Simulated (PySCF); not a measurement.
# SnO (tin(ii) oxide) at SVWN5/STO-6G

What is the vertical ionisation energy of SnO (tin(ii) oxide) at SVWN5/STO-6G? 

The results are computed with PySCF 2.14.0.

15 further runs of the same task are left out: 6 that didn't finish, 9 set aside as unsound or not needed.

## (1) The system as given

SnO has 2 atoms, charge 0, and is taken as a singlet. SMILES: `[O]=[Sn]`. Geometry: a GFN2-xTB relaxation, a rough one for these elements and not checked as a minimum.

Bond lengths: O1–Sn2 1.804 Å.

## (2) The energy at SVWN5/STO-6G

input.xyz reads:

```xyz
2

O      0.000000     0.000000     0.000000
Sn     0.000000     0.000000     1.803580
```

calc.py reads:

```python
from pyscf import gto, dft

system = gto.M(
    atom='input.xyz',
    spin=0,
    basis='sto-6g',
    max_memory=1860,
    verbose=3,
)

ks = dft.RKS(system)
ks.xc = 'svwn'
ks.conv_tol = 1e-10
ks.grids.level = 5
ks.kernel()
if not ks.converged:
    ks = ks.newton().run(ks.mo_coeff, ks.mo_occ)

energy = ks.e_tot
print(f'total energy: {energy:.8f} hartree')
```

On the command line:

```sh
OMP_NUM_THREADS=1 python calc.py
```

Standard output:

```text
converged SCF energy = -6064.97487354246
total energy: -6064.97487354 hartree
```

It took 3.6 s on 1 thread of Arm Neoverse V1, shared host; peak memory 0.15 GiB.

## (3) The doublet cation, same level

start.xyz reads:

```xyz
2

O      0.000000     0.000000     0.000000
Sn     0.000000     0.000000     1.803580
```

job.py reads:

```python
from pyscf import gto, dft

system = gto.M(
    atom='start.xyz',
    basis='sto-6g',
    charge=1,
    spin=1,
    max_memory=1860,
    verbose=4,
)

calc0 = dft.UKS(system, xc='svwn')
calc0.grids.level = 5
calc0.conv_tol = 1e-10
calc0.kernel()
if not calc0.converged:
    calc0 = calc0.newton().run(calc0.mo_coeff, calc0.mo_occ)

etot = calc0.e_tot
print(f'total energy: {etot:.8f} hartree')
```

On the command line:

```sh
OMP_NUM_THREADS=1 python job.py
```

Standard output:

```text
PySCF version 2.14.0

[INPUT] num. atoms = 2
[INPUT] num. electrons = 57
[INPUT] charge = 1
[INPUT] spin (= nelec alpha-beta = 2S) = 1
[INPUT] symmetry False subgroup None
[INPUT] Mole.unit = angstrom
[INPUT] Symbol           X                Y                Z      unit          X                Y                Z       unit  Magmom
[INPUT]  1 O      0.000000000000   0.000000000000   0.000000000000 AA    0.000000000000   0.000000000000   0.000000000000 Bohr   0.0
[INPUT]  2 Sn     0.000000000000   0.000000000000   1.803580000000 AA    0.000000000000   0.000000000000   3.408272243743 Bohr   0.0

nuclear repulsion = 117.361516743366
number of shells = 14
number of NR pGTOs = 192
number of NR cGTOs = 32
basis = sto-6g
ecp = {}

[... 109 lines left out ...]
converged SCF energy = -6064.72067480799  <S^2> = 0.75261483  2S+1 = 2.0026131
total energy: -6064.72067481 hartree
```

Run time: 5.4 s. Hardware: 1 thread of Arm Neoverse V1, shared host; peak memory 0.15 GiB.

## (4) Results

At SVWN5/STO-6G:

| quantity | value |
| --- | --- |
| singlet SnO: total energy | -6064.97487 Eh |
| singlet SnO: dipole moment | 0.63 D |
| singlet SnO: HOMO energy | -2.56 eV |
| singlet SnO: LUMO energy | 0.85 eV |
| singlet SnO: HOMO–LUMO gap | 3.41 eV |
| doublet cation: total energy | -6064.72067 Eh |
| doublet cation: HOMO energy (highest over α and β) | -12.02 eV |
| doublet cation: LUMO energy (lowest over α and β) | -11.16 eV |
| doublet cation: ⟨S²⟩ | 0.753 |
| vertical ionisation energy (to the doublet cation) | 6.917 eV |

The vertical ionisation energy comes to 6.92 eV (160 kcal/mol). The negative HOMO energy of the first species, 2.56 eV, lies 4.36 eV below that difference. In a minimal basis such a difference can be off by several eV, whatever the method. Relativity is left out (singlet SnO) although the molecule holds a heavy atom. Relativity is left out (doublet cation) although the molecule holds a heavy atom.
